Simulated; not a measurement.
**K3C4: a trial structure relaxed**

The task: take a trial cell of K3C4 to zero force and stress.

Method: DFT PBE, scalar-relativistic, plane waves, PAW.

## 1. The system as given

The structure is cubic, space group P-43m (No. 215). Conventional cell: a = 6.463 Å, b = 6.463 Å, c = 6.463 Å, α = 90.00°, β = 90.00°, γ = 90.00°. K (site symmetry -42m) has 4 C at 2.80 Å as nearest neighbours. C (site symmetry 3m) is surrounded by 3 K at 2.80 Å.

Structure file:

```
CELL_PARAMETERS angstrom
6.46277 0.00000 0.00000
0.00000 6.46277 0.00000
0.00000 0.00000 6.46277
ATOMIC_POSITIONS crystal
K 0.00000 0.00000 0.50000
K 0.00000 0.50000 0.00000
K 0.50000 0.00000 0.00000
C 0.25000 0.25000 0.25000
C 0.25000 0.75000 0.75000
C 0.75000 0.25000 0.75000
C 0.75000 0.75000 0.25000
```

A structure generator made this guess: ordered vacancies on the cation sites of zinc blende (P-43m, No. 215). Lengths come from tabulated atomic sizes and are only a guess.

## 2. A first look at the guess

Input file input.yaml:

```yaml
crystal:
  lattice:
    - [6.46277011, 0.0, 0.0]
    - [0.0, 6.46277011, 0.0]
    - [0.0, 0.0, 6.46277011]
  atoms:
    - { symbol: K, position: [0.0, 0.0, 0.5] }
    - { symbol: K, position: [0.0, 0.5, 0.0] }
    - { symbol: K, position: [0.5, 0.0, 0.0] }
    - { symbol: C, position: [0.25, 0.25, 0.25] }
    - { symbol: C, position: [0.25, 0.75, 0.75] }
    - { symbol: C, position: [0.75, 0.25, 0.75] }
    - { symbol: C, position: [0.75, 0.75, 0.25] }
basis:
  ecutwfc: 420
kpoints:
  mp_grid: { grid: [4, 4, 4] }
hamiltonian:
  xc: pbe
scf:
  occupations: { method: gaussian, width: 0.1 }
  lower_state_search: "off"
output:
  forces: true
  stress: true
  eigenvalues: true
```

On the command line:

```bash
$ dft run input.yaml --threads 1 --pin off --max-ram 2048MiB --backend cpu --events-out ev --progress --plain --runs-dir out
```

The program printed, cut to the lines that bear on the results:

```text
[...]
SCF converged after 8 iterations
Free energy (F): -5590.200555 eV
[...]
E sigma→0 (E₀):  -5590.130573 eV
Entropy (-TS):   -0.139963 eV (-19.995 meV/atom)
Fermi energy:    -0.002933 eV
[...]
--- Forces (eV/Å), atoms counted from 1 ---
  atom   1  K     -0.00000000     0.00000000     0.00000000
  atom   2  K     -0.00000000     0.00000000     0.00000000
  atom   3  K     -0.00000000     0.00000000    -0.00000000
  atom   4  C      0.09888214     0.09888214     0.09888214
  atom   5  C      0.09888214    -0.09888214    -0.09888214
  atom   6  C     -0.09888214     0.09888214    -0.09888214
  atom   7  C     -0.09888214    -0.09888214     0.09888214
[...]
--- Stress (GPa, compression-positive) ---
       -0.117333       0.000000      -0.000000
        0.000000      -0.117333       0.000000
       -0.000000       0.000000      -0.117333
  P = ⅓ Tr σ = -0.1173 GPa (-1.173 kbar)
--- Band table (eV; the first three rows and the last of 10) ---
[...]
```

Run time: 6.9 s. Hardware: 1 thread of Arm Neoverse V1, shared host; peak memory 0.38 GiB.

From the probe: pressure -0.1 GPa, largest force 0.17 eV/Å, gap on this mesh none (metal). The coarse relaxation is skipped.

## 3. Final relaxation

input.yaml, as its differences from that of step 2:

```diff
@@ -16,3 +16,3 @@
 kpoints:
-  mp_grid: { grid: [4, 4, 4] }
+  mp_grid: { grid: [6, 6, 6] }
 hamiltonian:
@@ -21,3 +21,2 @@
   occupations: { method: gaussian, width: 0.1 }
-  lower_state_search: "off"
 output:
@@ -26 +25,10 @@
   eigenvalues: true
+  write_density: true
+  write_potential: true
+  elf: true
+  volumetric_format: npy
+relax:
+  adjacent_minimum: "off"
+  f_tol: 0.01
+  max_steps: 80
+  cell: { stress_tol: 0.05 }
```

On the command line:

```bash
$ dft run input.yaml --threads 1 --pin off --max-ram 2048MiB --backend cpu --events-out ev --progress --plain --runs-dir out
```

The program printed:

```text
Warning: RAYON_NUM_THREADS=1 ignored (pool sized by the plan → 1); use --threads N
Engine: dft, aarch64-unknown-linux-gnu
Pseudopotentials: kind: paw
Pseudopotential: K, paw, valence charge 9, recommended cutoff 420 eV (normal), K.paw
Pseudopotential: C, paw, valence charge 4, recommended cutoff 420 eV (normal), C.paw
Functional definition: PBE
  parameter kappa = 0.804
  parameter beta = 0.06672455060314922
  exchange = pbe_x(kappa = kappa, mu = beta*pi^2/3)
  correlation = pbe_c(beta = beta)
Crystal: 7 atoms, lattice volume = 269.933 Å³
Basis set: ecut = 420 eV, 5257 PW (Γ), exchange–correlation on 90×90×90 points (8 copies of the dense FFT grid, shifted against one another)
Bands: 29, of which v1, the nominal top of the filled ones, is band 22 counted from 1 (21 counted from 0)
Symmetry: 24 space group operations
Space group: P-43m (ITA 215), of the structure as read, at distance tolerance 6.5e-5 Å
k-points: 20 of 216 (time reversal used)
Non-local potential: K, projectors of the file, l = 0: 3, l = 1: 2, l = 2: 2
Non-local potential: C, projectors of the file, l = 0: 2, l = 1: 2, l = 2: 1
PAW form: soft (Blöchl's): semilocal exchange-correlation on the pseudo side does not see the compensation charge
PAW one-centre angular grid: K, 110 points (default); XC on 64 Gauss nodes
PAW one-centre angular grid: C, 110 points (default); XC on 64 Gauss nodes
Initial density: superposition of atomic densities (neutral atoms: chi_scale 0, normalization atom), corrected by the library's trained network
Initial wavefunctions: pseudopotential atomic-orbital guess
Functional: x = pbe(κ = 0.804, μ = 0.2195149727645171), c = pbe(β = 0.06672455060314922)
SCF iter   1: F=—  HF=-5590.202643 eV  |F-HF|=—  |Δ(HF+E_count)|=         —  Δρ=3.30e-3  dr2=5.03e-2  ethr=1.77e-3  ⟨swp⟩=6.2  Hψ=2766  notcnv=0
preconditioner: auto → LDOS  [metal: Δε(μ)=0.013 eV  Ē_g=9.020 eV  σ=0.100 eV  W_gap=0.07  n_scr=32 (ndim 8)  ℏωp=13.7 eV  f_vac=0.175  D(μ)=27.40/eV (n_scr^D=364)  β→1.0]
SCF iter   2: F=—  HF=-5590.203029 eV  |F-HF|=—  |Δ(HF+E_count)|=   3.85e-4  Δρ=2.16e-3  dr2=2.18e-2  ethr=1.17e-4  ⟨swp⟩=2.0  Hψ=1000  notcnv=0
SCF iter   3: F=—  HF=-5590.200460 eV  |F-HF|=—  |Δ(HF+E_count)|=   2.57e-3  Δρ=1.56e-3  dr2=1.15e-2  ethr=5.07e-5  ⟨swp⟩=2.5  Hψ=775  notcnv=0
SCF iter   4: F=—  HF=-5590.197784 eV  |F-HF|=—  |Δ(HF+E_count)|=   2.68e-3  Δρ=6.91e-4  dr2=1.53e-3  ethr=2.67e-5  ⟨swp⟩=2.0  Hψ=762  notcnv=0
SCF iter   5: F=—  HF=-5590.198729 eV  |F-HF|=—  |Δ(HF+E_count)|=   9.45e-4  Δρ=3.21e-4  dr2=2.95e-4  ethr=3.57e-6  ⟨swp⟩=2.0  Hψ=931  notcnv=0
SCF iter   6: F=—  HF=-5590.198803 eV  |F-HF|=—  |Δ(HF+E_count)|=   7.48e-5  Δρ=1.03e-4  dr2=3.60e-5  ethr=6.86e-7  ⟨swp⟩=2.1  Hψ=702  notcnv=0
SCF iter   7: F=—  HF=-5590.198754 eV  |F-HF|=—  |Δ(HF+E_count)|=   4.97e-5  Δρ=1.43e-5  dr2=1.23e-6  ethr=8.36e-8  ⟨swp⟩=3.0  Hψ=1189  notcnv=0
SCF iter   8: F=-5590.198756 eV  HF=-5590.198756 eV  |F-HF|=4.57e-8  |Δ(HF+E_count)|=   2.37e-6  Δρ=5.47e-6  dr2=8.94e-8  ethr=2.33e-10  ⟨swp⟩=7.3  Hψ=4177  notcnv=0
SCF 1 converged in 8 iterations: F = -5590.198756 eV  dr2 = 8.94e-8
relax step   1: F+E_penalty+E_count = -5590.19875618 eV  Δ(F+E_penalty+E_count) = +0.000e0 eV  max|allowed force component| = 9.946e-2 eV/Å  Δτ_max = 0.0000 Å  P = -0.111 GPa  Ω = 269.933 Å³  (8 SCF iters, dr2 threshold 1.00e-7 eV, accepted)
[... from here on, the SCF cycles and remarks between the steps are left out ...]
relax step   2: F+E_penalty+E_count = -5590.45169009 eV  Δ(F+E_penalty+E_count) = -2.529e-1 eV  max|allowed force component| = 2.438e-1 eV/Å  Δτ_max = 0.1949 Å  P = -0.830 GPa  Ω = 262.416 Å³  energy of the carried Pulay correction = +3.446e-3 eV  (8 SCF iters, dr2 threshold 6.18e-7 eV, accepted)
relax step   3: F+E_penalty+E_count = -5591.02099627 eV  Δ(F+E_penalty+E_count) = -5.693e-1 eV  max|allowed force component| = 4.889e-1 eV/Å  Δτ_max = 0.1949 Å  P = -1.799 GPa  Ω = 250.634 Å³  energy of the carried Pulay correction = +9.048e-3 eV  (8 SCF iters, dr2 threshold 7.00e-7 eV, accepted)
relax step   4: F+E_penalty+E_count = -5592.10206581 eV  Δ(F+E_penalty+E_count) = -1.081e0 eV  max|allowed force component| = 8.769e-1 eV/Å  Δτ_max = 0.1952 Å  P = -3.260 GPa  Ω = 238.201 Å³  energy of the carried Pulay correction = +1.524e-2 eV  (7 SCF iters, dr2 threshold 7.00e-7 eV, accepted)
relax step   5: F+E_penalty+E_count = -5593.83042688 eV  Δ(F+E_penalty+E_count) = -1.728e0 eV  max|allowed force component| = 1.338e0 eV/Å  Δτ_max = 0.1950 Å  P = -5.107 GPa  Ω = 226.251 Å³  energy of the carried Pulay correction = +2.149e-2 eV  (6 SCF iters, dr2 threshold 7.00e-7 eV, accepted)
relax step   6: F+E_penalty+E_count = -5596.32933523 eV  Δ(F+E_penalty+E_count) = -2.499e0 eV  max|allowed force component| = 1.911e0 eV/Å  Δτ_max = 0.1951 Å  P = -7.196 GPa  Ω = 214.417 Å³  energy of the carried Pulay correction = +2.798e-2 eV  (6 SCF iters, dr2 threshold 7.00e-7 eV, accepted)
relax step   7: F+E_penalty+E_count = -5599.66740790 eV  Δ(F+E_penalty+E_count) = -3.338e0 eV  max|allowed force component| = 2.529e0 eV/Å  Δτ_max = 0.1950 Å  P = -9.203 GPa  Ω = 203.174 Å³  energy of the carried Pulay correction = +3.445e-2 eV  (6 SCF iters, dr2 threshold 7.00e-7 eV, accepted)
relax step   8: F+E_penalty+E_count = -5603.65868350 eV  Δ(F+E_penalty+E_count) = -3.991e0 eV  max|allowed force component| = 2.923e0 eV/Å  Δτ_max = 0.1956 Å  P = -10.364 GPa  Ω = 193.358 Å³  energy of the carried Pulay correction = +4.036e-2 eV  (6 SCF iters, dr2 threshold 7.00e-7 eV, accepted)
relax step   9: F+E_penalty+E_count = -5607.53308404 eV  Δ(F+E_penalty+E_count) = -3.874e0 eV  max|allowed force component| = 2.252e0 eV/Å  Δτ_max = 0.1950 Å  P = -8.741 GPa  Ω = 184.173 Å³  energy of the carried Pulay correction = +4.611e-2 eV  (7 SCF iters, dr2 threshold 7.00e-7 eV, accepted)
relax step  10: F+E_penalty+E_count = -5608.20875682 eV  Δ(F+E_penalty+E_count) = -6.757e-1 eV  max|allowed force component| = 3.032e0 eV/Å  Δτ_max = 0.1950 Å  P = +2.132 GPa  Ω = 173.498 Å³  energy of the carried Pulay correction = +5.310e-2 eV  (8 SCF iters, dr2 threshold 7.00e-7 eV, accepted)
relax step  11: F+E_penalty+E_count = -5608.90521498 eV  Δ(F+E_penalty+E_count) = -6.965e-1 eV  max|allowed force component| = 3.722e-1 eV/Å  Δτ_max = 0.1003 Å  P = -4.416 GPa  Ω = 172.029 Å³  energy of the carried Pulay correction = +5.409e-2 eV  (7 SCF iters, dr2 threshold 7.00e-7 eV, accepted)
relax step  12: F+E_penalty+E_count = -5609.40261970 eV  Δ(F+E_penalty+E_count) = -4.974e-1 eV  max|allowed force component| = 8.847e-3 eV/Å  Δτ_max = 0.0487 Å  P = -1.179 GPa  Ω = 144.419 Å³  energy of the carried Pulay correction = +7.393e-2 eV  (6 SCF iters, dr2 threshold 7.00e-7 eV, accepted)
relax step  13: F+E_penalty+E_count = -5609.42791238 eV  Δ(F+E_penalty+E_count) = -2.529e-2 eV  max|allowed force component| = 5.282e-2 eV/Å  Δτ_max = 0.0245 Å  P = +0.920 GPa  Ω = 134.112 Å³  energy of the carried Pulay correction = +8.199e-2 eV  (5 SCF iters, dr2 threshold 7.00e-7 eV, accepted)
relax step  14: F+E_penalty+E_count = -5609.43373006 eV  Δ(F+E_penalty+E_count) = -5.818e-3 eV  max|allowed force component| = 1.008e-2 eV/Å  Δτ_max = 0.0086 Å  P = -0.048 GPa  Ω = 138.060 Å³  energy of the carried Pulay correction = +7.886e-2 eV  (5 SCF iters, dr2 threshold 7.00e-7 eV, accepted)
relax step  15: F+E_penalty+E_count = -5609.43407738 eV  Δ(F+E_penalty+E_count) = -3.473e-4 eV  max|allowed force component| = 1.557e-4 eV/Å  Δτ_max = 0.0012 Å  P = -0.003 GPa  Ω = 137.728 Å³  energy of the carried Pulay correction = +7.912e-2 eV  (5 SCF iters, dr2 threshold 6.35e-9 eV, accepted)
relax step  16: F+E_penalty+E_count = -5609.42054455 eV  Δ(F+E_penalty+E_count) = +1.353e-2 eV  max|allowed force component| = 1.508e-3 eV/Å  Δτ_max = 0.0000 Å  P = -0.128 GPa  Ω = 137.728 Å³  stress off target by 1.28e-1 GPa  SCF on the basis re-selected at this cell (its energy is not comparable with the rows above)  (7 SCF iters)
relax step  17: F+E_penalty+E_count = -5609.42132662 eV  Δ(F+E_penalty+E_count) = -7.821e-4 eV  max|allowed force component| = 2.888e-4 eV/Å  Δτ_max = 0.0014 Å  P = +0.002 GPa  Ω = 137.152 Å³  energy of the carried Pulay correction = +5.593e-4 eV  (4 SCF iters, dr2 threshold 4.07e-8 eV, accepted)
relax step  18: F+E_penalty+E_count = -5609.42087652 eV  Δ(F+E_penalty+E_count) = +4.501e-4 eV  max|allowed force component| = 2.175e-4 eV/Å  Δτ_max = 0.0000 Å  P = -0.004 GPa  Ω = 137.152 Å³  stress off target by 4.15e-3 GPa  SCF on the basis re-selected at this cell (its energy is not comparable with the rows above)  (5 SCF iters)
basis re-selected at this cell: Δ(F+E_penalty+E_count) = +4.501e-4 eV, ΔP = -0.006 GPa vs the last step (what re-selecting the basis moved, of the pressure what is left beyond the Pulay correction that the steps carried, after the strain that the cell walked since its last selection, with what the two solves' SCF thresholds leave and, on support functions, any second-order correction that the steps lacked; it is no measure of the basis error at this ecutwfc). This SCF's stress stands 4.15e-3 GPa from its target on what of the cell is left free (relax.cell.stress_tol is 5.00e-2 GPa) and its largest allowed force component is 2.18e-4 eV/Å (relax.f_tol is 1.00e-2 eV/Å): within both
SCF converged after 5 iterations
Free energy (F): -5609.420877 eV
Harris-Foulkes:  -5609.420877 eV  (|F-HF|=1.09e-11)
Internal energy: -5609.392053 eV  (E = F + TS)
E sigma→0 (E₀):  -5609.406465 eV
Entropy (-TS):   -0.028824 eV (-4.118 meV/atom)
Fermi energy:    4.687084 eV
--- Per-component energies (eV) ---
  E_band       = -316.492605
  E_kinetic    = 1109.420625
  E_local      = -2214.574548  (includes V_loc(G=0)·N_el)
  E_nonlocal   = 146.680951
  E_hartree    = 741.170577
  E_xc         = -596.237496
  E_vxc        = -730.659533  (∫ρ·V_xc dr)
  E_paw        = -2739.579564  (= ΣΔE_a)
  E_vpaw       = -109.701324  (= ΣTr[D̂ρ^β])
  E_aug_tail   = 0.000015  (compensation charges beyond the density's cutoff)
  E_ewald      = -2056.272614
  E_smearing   = -0.028824  (= −TS)
  E_closure    = -0.000000  (closes the sum)
  Σ components = -5609.420877   (vs F -5609.420877, Δ=0.00e0)
--- Forces (eV/Å), atoms counted from 1 ---
  atom   1  K     -0.00000000    -0.00000000     0.00000000
  atom   2  K     -0.00000000    -0.00000000    -0.00000000
  atom   3  K      0.00000000     0.00000000    -0.00000000
  atom   4  C     -0.00021750    -0.00021750    -0.00021750
  atom   5  C     -0.00021750     0.00021750     0.00021750
  atom   6  C      0.00021750    -0.00021750     0.00021750
  atom   7  C      0.00021750     0.00021750    -0.00021750
  max |Σ_I F_I| component: 2.57e-17 eV/Å
--- Stress (GPa, compression-positive) ---
       -0.004149      -0.000000      -0.000000
       -0.000000      -0.004149       0.000000
       -0.000000      -0.000000      -0.004149
  P = ⅓ Tr σ = -0.0041 GPa (-0.041 kbar)
--- Band table (eV; the first three rows and the last of 20) ---
  k-point 0: bands = ["-25.5238", "-25.4237", "-25.4237", "-13.3879", "-9.3644", "-9.3644", "-9.3644", "-8.8198", "-8.8198", "-8.8198", "-8.8115", "-8.8115", "-8.8115", "-2.4485", "-2.4485", "-2.4485", "0.9531", "3.8833", "3.8833", "4.0587", "4.0587", "4.0587", "5.8719", "10.0706", "10.0706", "10.0706", "10.9269", "10.9269", "11.4584"]
[... 3 lines left out ...]
--- Relaxed structure (16 steps of the walk, 16 accepted, 2 SCFs on fresh bases) ---
  F+E_penalty+E_count = -5609.42087652 eV   max|allowed force component| = 2.175e-4 eV/Å   (the final SCF, on the basis selected at the relaxed cell)
  cell:  # Å, volume = 137.1520 Å³
    - [5.157042529445742, -5.460813863147975e-33, 2.5278206257637868e-33]
    - [-4.533960077411619e-34, 5.157042529445742, -6.770809886980835e-33]
    - [1.5086826968890557e-33, -7.284391205453917e-33, 5.157042529445742]
  atoms:
    - { symbol: K, position: [-5.0016808260772425e-18, -3.259360768311e-19, 0.5] }
    - { symbol: K, position: [-5.0016808260772425e-18, 0.5, -4.8171434884596295e-19] }
    - { symbol: K, position: [0.5, -3.259360768310994e-19, -4.817143488459636e-19] }
    - { symbol: C, position: [0.3918689870930053, 0.3918689870930053, 0.3918689870930053] }
    - { symbol: C, position: [0.3918689870930053, 0.6081310129069943, 0.6081310129069943] }
    - { symbol: C, position: [0.6081310129069943, 0.3918689870930053, 0.6081310129069943] }
    - { symbol: C, position: [0.6081310129069943, 0.6081310129069943, 0.3918689870930053] }
```

It took 4.6 min on 1 thread of Arm Neoverse V1, shared host; peak memory 0.51 GiB.

The steps of the relaxation:

| step | energy from step 1 (eV/cell) | largest force component (eV/Å) | pressure (GPa) | volume (Å³) |
| --- | --- | --- | --- | --- |
| 1 | 0.0000 | 0.0995 | -0.11 | 269.93 |
| 2 | -0.2529 | 0.2438 | -0.83 | 262.42 |
| 3 | -0.8222 | 0.4889 | -1.80 | 250.63 |
| 4 | -1.9033 | 0.8769 | -3.26 | 238.20 |
| 5 | -3.6317 | 1.3378 | -5.11 | 226.25 |
| 6 | -6.1306 | 1.9111 | -7.20 | 214.42 |
| 7 | -9.4687 | 2.5286 | -9.20 | 203.17 |
| 8 | -13.4599 | 2.9233 | -10.36 | 193.36 |
| 9 | -17.3343 | 2.2522 | -8.74 | 184.17 |
| 10 | -18.0100 | 3.0324 | 2.13 | 173.50 |
| 11 | -18.7065 | 0.3722 | -4.42 | 172.03 |
| 12 | -19.2039 | 0.0088 | -1.18 | 144.42 |
| 13 | -19.2292 | 0.0528 | 0.92 | 134.11 |
| 14 | -19.2350 | 0.0101 | -0.05 | 138.06 |
| 15 | -19.2353 | 0.0002 | 0.00 | 137.73 |
| 16 | -19.2218 | 0.0015 | -0.13 | 137.73 |
| 17 | -19.2226 | 0.0003 | 0.00 | 137.15 |
| 18 | -19.2221 | 0.0002 | 0.00 | 137.15 |

Step 1 is the start. Steps 16, 18 each repeat the geometry before them on a plane-wave basis chosen anew, so the energy can jump there without any move.

|  | before | after | change |
| --- | --- | --- | --- |
| a (Å) | 6.463 | 5.157 | -20.2 % |
| b (Å) | 6.463 | 5.157 | -20.2 % |
| c (Å) | 6.463 | 5.157 | -20.2 % |
| volume (Å³/atom) | 38.56 | 19.59 | -49.2 % |
| shortest distance (Å) | 2.798 | 1.577 | -43.6 % |
| space group (0.01 Å) | P-43m | P-43m | same |

Forces and stress were held to the start's 24 operations: a distortion of lower symmetry was not tested.

Density in a lattice plane of the grid's cell (edges 5.16 and 5.16 Å, at 0.392 of the third edge), which holds C.

Values in e/Å³, 12 rows by 12 columns:
```
1.74 1.07 0.26 0.05 0.03 0.03 0.04 0.05 0.06 0.07 0.26 1.04
0.41 0.26 0.09 0.04 0.05 0.07 0.13 0.19 0.18 0.13 0.12 0.26
0.07 0.05 0.04 0.06 0.10 0.19 0.41 0.72 0.67 0.32 0.13 0.07
0.03 0.03 0.05 0.10 0.20 0.41 0.97 1.60 1.58 0.67 0.18 0.06
0.02 0.03 0.07 0.19 0.41 0.70 1.29 1.61 1.60 0.72 0.19 0.05
0.02 0.04 0.13 0.41 0.97 1.29 1.30 1.29 0.97 0.41 0.13 0.04
0.02 0.05 0.19 0.72 1.60 1.61 1.29 0.70 0.41 0.19 0.07 0.03
0.03 0.06 0.18 0.67 1.58 1.60 0.97 0.41 0.20 0.10 0.05 0.03
0.07 0.07 0.13 0.32 0.67 0.72 0.41 0.19 0.10 0.06 0.04 0.05
0.41 0.26 0.12 0.13 0.18 0.19 0.13 0.07 0.05 0.04 0.09 0.26
1.74 1.04 0.26 0.07 0.06 0.05 0.04 0.03 0.03 0.05 0.26 1.07
2.76 1.74 0.41 0.07 0.03 0.02 0.02 0.02 0.03 0.07 0.41 1.74
```
Columns run along the first of these edges and rows up along the second, over one cell in 12 and 12 even steps from the bottom left corner. Atoms in the plane (fractional): C at (0.39, 0.39), C at (0.61, 0.61).

ELF in the same plane.

Values, 12 rows by 12 columns:
```
0.87 0.85 0.54 0.05 0.02 0.04 0.10 0.23 0.20 0.06 0.38 0.81
0.64 0.54 0.13 0.03 0.09 0.19 0.42 0.70 0.76 0.35 0.09 0.38
0.08 0.05 0.03 0.11 0.22 0.37 0.67 0.83 0.90 0.86 0.35 0.06
0.02 0.02 0.09 0.22 0.31 0.49 0.67 0.44 0.74 0.90 0.76 0.20
0.03 0.04 0.19 0.37 0.49 0.57 0.64 0.10 0.44 0.83 0.70 0.23
0.03 0.10 0.42 0.67 0.67 0.64 0.73 0.64 0.67 0.67 0.42 0.10
0.03 0.23 0.70 0.83 0.44 0.10 0.64 0.57 0.49 0.37 0.19 0.04
0.02 0.19 0.76 0.90 0.74 0.44 0.67 0.49 0.31 0.22 0.09 0.02
0.08 0.06 0.35 0.86 0.90 0.83 0.67 0.37 0.22 0.11 0.03 0.05
0.64 0.38 0.09 0.35 0.76 0.70 0.42 0.19 0.09 0.03 0.13 0.54
0.87 0.81 0.38 0.06 0.19 0.23 0.10 0.04 0.02 0.05 0.54 0.85
0.86 0.87 0.64 0.08 0.02 0.03 0.03 0.03 0.02 0.08 0.64 0.87
```
Columns run along the first of these edges and rows up along the second, over one cell in 12 and 12 even steps from the bottom left corner. Atoms in the plane (fractional): C at (0.39, 0.39), C at (0.61, 0.61).

Both are smooth fields of the valence electrons: close to the nuclei they are not physical.


(Continued in part 2 of 2.)
